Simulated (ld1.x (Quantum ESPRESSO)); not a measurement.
# Mo: generating and testing a TM potential

Do these settings give a usable potential? It is generated, then checked for transferability, scattering, ghosts and hardness.

Method: ld1.x (Quantum ESPRESSO) 7.5, PBEsol, scalar-relativistic.

## Step 1: The design

The settings as typed:

* element: molybdenum (Mo, Z = 42)
* type: norm-conserving Troullier–Martins (Kleinman–Bylander form)
* frozen core: [Kr]
* valence charge: 6
* reference configuration: 4d5 5s1 5p0
* partial waves: 5s (bound): rc 2.10 bohr; 5p (bound, empty): rc 2.75 bohr; 4d (bound): rc 1.80 bohr
* local potential: the d channel
* core correction: Bessel-smoothed model core inside 1.20 bohr

An earlier all-electron run gives the scale for the radii.

All-electron outer shells of the reference configuration (PBEsol, scalar-relativistic, ld1.x):

| shell | level (eV) | outermost node (bohr) | outermost maximum (bohr) |
| --- | --- | --- | --- |
| 4s | -64.30 | 0.51 | 0.99 |
| 4p | -38.46 | 0.52 | 1.06 |
| 5s | -4.12 | 1.34 | 2.93 |
| 4d | -3.77 | 0.53 | 1.38 |
| 5p | -1.01 | 1.54 | 4.05 |

## Step 2: The generation run

Contents of Mo.in:

```
 &input
   title='Mo', zed=42., rel=1, dft='PBESOL', iswitch=3,
   config='[Kr] 4d5 5s1 5p0',
   nld=3, rlderiv=3.00, eminld=-2.0, emaxld=5.0, deld=0.02
 /
 &inputp
   pseudotype=2, tm=.true., lloc=2,
   nlcc=.true., new_core_ps=.true., rcore=1.20,
   file_pseudopw='Mo.UPF', file_wfcaegen='ae.wfc', file_wfcncgen='nc.wfc', file_beta='beta', file_chi='chi'
 /
3
5S  1  0   1.00   0.00  2.10  2.10  0.0
5P  2  1   0.00   0.00  2.75  2.75  0.0
4D  3  2   5.00   0.00  1.80  1.80  0.0
 &test
   configts(1)='4d5 5s1 5p0'
 /
```

Launch:

```console
$ ld1.x < Mo.in > Mo.out
```

What the program wrote to Mo.out (without the banner and most projector matrices):

```text
     Program LD1 v.7.5
     --------------------------- All-electron run ----------------------------

     Mo
     scalar relativistic calculation

     atomic number is 42.00
     dft =PBESOL   lsd =0 sic =0 latt =0  beta=0.20 tr2=1.0E-14
     Exchange-correlation= PBESOL
                           (   1   4  10   8   0   0   0)
     mesh =1229 r(mesh) = 100.71859 a.u. xmin = -7.00 dx = 0.01250
     1 Ry =  13.60569312 eV, c = 137.03599908

     n l     nl                  e(Ry)          e(Ha)          e(eV)
     1 0     1S 1( 2.00)     -1456.0281      -728.0141    -19810.2720
     2 0     2S 1( 2.00)      -205.6538      -102.8269     -2798.0630
     2 1     2P 1( 6.00)      -183.8881       -91.9441     -2501.9257
     3 0     3S 1( 2.00)       -34.9849       -17.4924      -475.9934
     3 1     3P 1( 6.00)       -27.8537       -13.9268      -378.9688
     4 0     4S 1( 2.00)        -4.7261        -2.3630       -64.3016
     4 1     4P 1( 6.00)        -2.8264        -1.4132       -38.4556
     3 2     3D 1(10.00)       -16.2421        -8.1210      -220.9849
     4 2     4D 1( 5.00)        -0.2770        -0.1385        -3.7689
     5 0     5S 1( 1.00)        -0.3027        -0.1514        -4.1187
     5 1     5P 1( 0.00)        -0.0743        -0.0372        -1.0109

     final scf error:  6.4E-15 reached in  28 iterations

     Etot =   -8092.877416 Ry,   -4046.438708 Ha, -110109.206599 eV

     Ekin =    8343.784045 Ry,    4171.892022 Ha,  113522.965195 eV
     Encl =  -19508.780444 Ry,   -9754.390222 Ha, -265430.479923 eV
     Eh   =    3314.617623 Ry,    1657.308811 Ha,   45097.670196 eV
     Exc  =    -242.498639 Ry,    -121.249320 Ha,   -3299.362067 eV

     normalization and overlap integrals

     s(1S/1S) =  1.000000  <r> =   0.0352  <r2> =    0.0017  r(max) =   0.0229
     s(2S/2S) =  1.000000  <r> =   0.1538  <r2> =    0.0279  r(max) =   0.1303
     s(2P/2P) =  1.000000  <r> =   0.1340  <r2> =    0.0219  r(max) =   0.1041
     s(3S/3S) =  1.000000  <r> =   0.4292  <r2> =    0.2110  r(max) =   0.3819
     s(3P/3P) =  1.000000  <r> =   0.4308  <r2> =    0.2161  r(max) =   0.3771
     s(4S/4S) =  1.000000  <r> =   1.1072  <r2> =    1.3910  r(max) =   0.9874
     s(4P/4P) =  1.000000  <r> =   1.2378  <r2> =    1.7605  r(max) =   1.0643
     s(3D/3D) =  1.000000  <r> =   0.4154  <r2> =    0.2076  r(max) =   0.3206
     s(4D/4D) =  1.000000  <r> =   2.0000  <r2> =    5.0686  r(max) =   1.3838
     s(5S/5S) =  1.000000  <r> =   3.5661  <r2> =   14.6534  r(max) =   2.9295
     s(5P/5P) =  1.000000  <r> =   5.3178  <r2> =   33.6723  r(max) =   4.0545

     ------------------------ End of All-electron run ------------------------

     --------------------- Generating NC pseudopotential ---------------------

      Generating local pot.: lloc=2, matching radius rcloc =   1.8000

      Computing core charge for nlcc:

       r > 1.21 : true rho core
      Core charge pseudized with two Bessel functions
      Integrated core pseudo-charge :  11.45

      Wfc   5S  rcut= 2.090  Using Troullier-Martins method

      Wfc   5P  rcut= 2.752  Using Troullier-Martins method

     ------------------- End of pseudopotential generation -------------------

     [... the all-electron block is printed once more ...]


     Computing logarithmic derivative in   2.98500
     Computing logarithmic derivative in   2.98500
     Computing the partial wave expansion
     R is outside the sphere for l=    0 j= 0.00
     R is outside the sphere for l=    1 j= 0.00
       no projector for channel:   2

     ---------------------- Testing the pseudopotential ----------------------

     Mo
     scalar relativistic calculation

     atomic number is 42.00   valence charge is  6.00
     dft =PBESOL   lsd =0 sic =0 latt =0  beta=0.20 tr2=1.0E-14
     mesh =1229 r(mesh) = 100.71859 xmin = -7.00 dx = 0.01250

     n l     nl             e AE (Ry)        e PS (Ry)    De AE-PS (Ry)
     3 2     4D   1( 5.00)       -0.27701       -0.27701       -0.00000
     1 0     5S   1( 1.00)       -0.30272       -0.30272       -0.00000
     2 1     5P   1( 0.00)       -0.07430       -0.07430       -0.00000

     eps = 5.4E-15  iter = 12

     Etot =   -8092.877416 Ry,   -4046.438708 Ha, -110109.206599 eV
     Etotps =   -32.899509 Ry,     -16.449754 Ha,    -447.620618 eV

     Ekin =      18.024772 Ry,       9.012386 Ha,     245.239513 eV
     Encl =     -43.282877 Ry,     -21.641439 Ha,    -588.893544 eV
     Ehrt =      14.784377 Ry,       7.392189 Ha,     201.151698 eV
     Ecxc =     -22.868578 Ry,     -11.434289 Ha,    -311.142852 eV
     (Ecc =     -16.975714 Ry,      -8.487857 Ha,    -230.966359 eV)
     Epseu=       0.442797 Ry,       0.221399 Ha,       6.024567 eV

     ---------------------- End of pseudopotential test ----------------------
```

It took 1.1 s on 1 thread of Neoverse-V2, shared host. (Generation and the later configuration tests together.)

All-electron and pseudo partial waves u(r) = r·R(r), from the program's wave files:

```tsv
r (bohr)	5p AE	5p PS	4d AE	4d PS
0.138	-0.0253	0.0020	-0.2072	0.0050
0.275	0.0985	0.0078	-0.3408	0.0371
0.413	0.0695	0.0171	-0.2012	0.1128
0.550	-0.0284	0.0290	0.0418	0.2295
0.688	-0.1160	0.0429	0.2802	0.3700
0.825	-0.1651	0.0577	0.4685	0.5061
0.963	-0.1759	0.0729	0.6016	0.6172
1.100	-0.1567	0.0878	0.6831	0.6908
1.238	-0.1177	0.1026	0.7252	0.7293
1.375	-0.0679	0.1173	0.7380	0.7397
1.513	-0.0127	0.1328	0.7308	0.7312
1.650	0.0430	0.1497	0.7106	0.7106
1.788	0.0972	0.1692	0.6821	0.6821
1.925	0.1479	0.1917	0.6492	0.6492
2.062	0.1945	0.2176	0.6140	0.6140
2.200	0.2371	0.2469	0.5780	0.5780
2.338	0.2752	0.2782	0.5423	0.5423
2.475	0.3087	0.3092	0.5080	0.5080
2.613	0.3383	0.3383	0.4747	0.4747
2.750	0.3639	0.3639	0.4434	0.4434
2.888	0.3859	0.3859	0.4135	0.4135
3.025	0.4045	0.4045	0.3855	0.3855
3.162	0.4199	0.4199	0.3592	0.3592
3.300	0.4326	0.4326	0.3343	0.3343
3.438	0.4426	0.4426	0.3110	0.3110
3.575	0.4502	0.4502	0.2894	0.2894
```

[end of part 1 of 2]
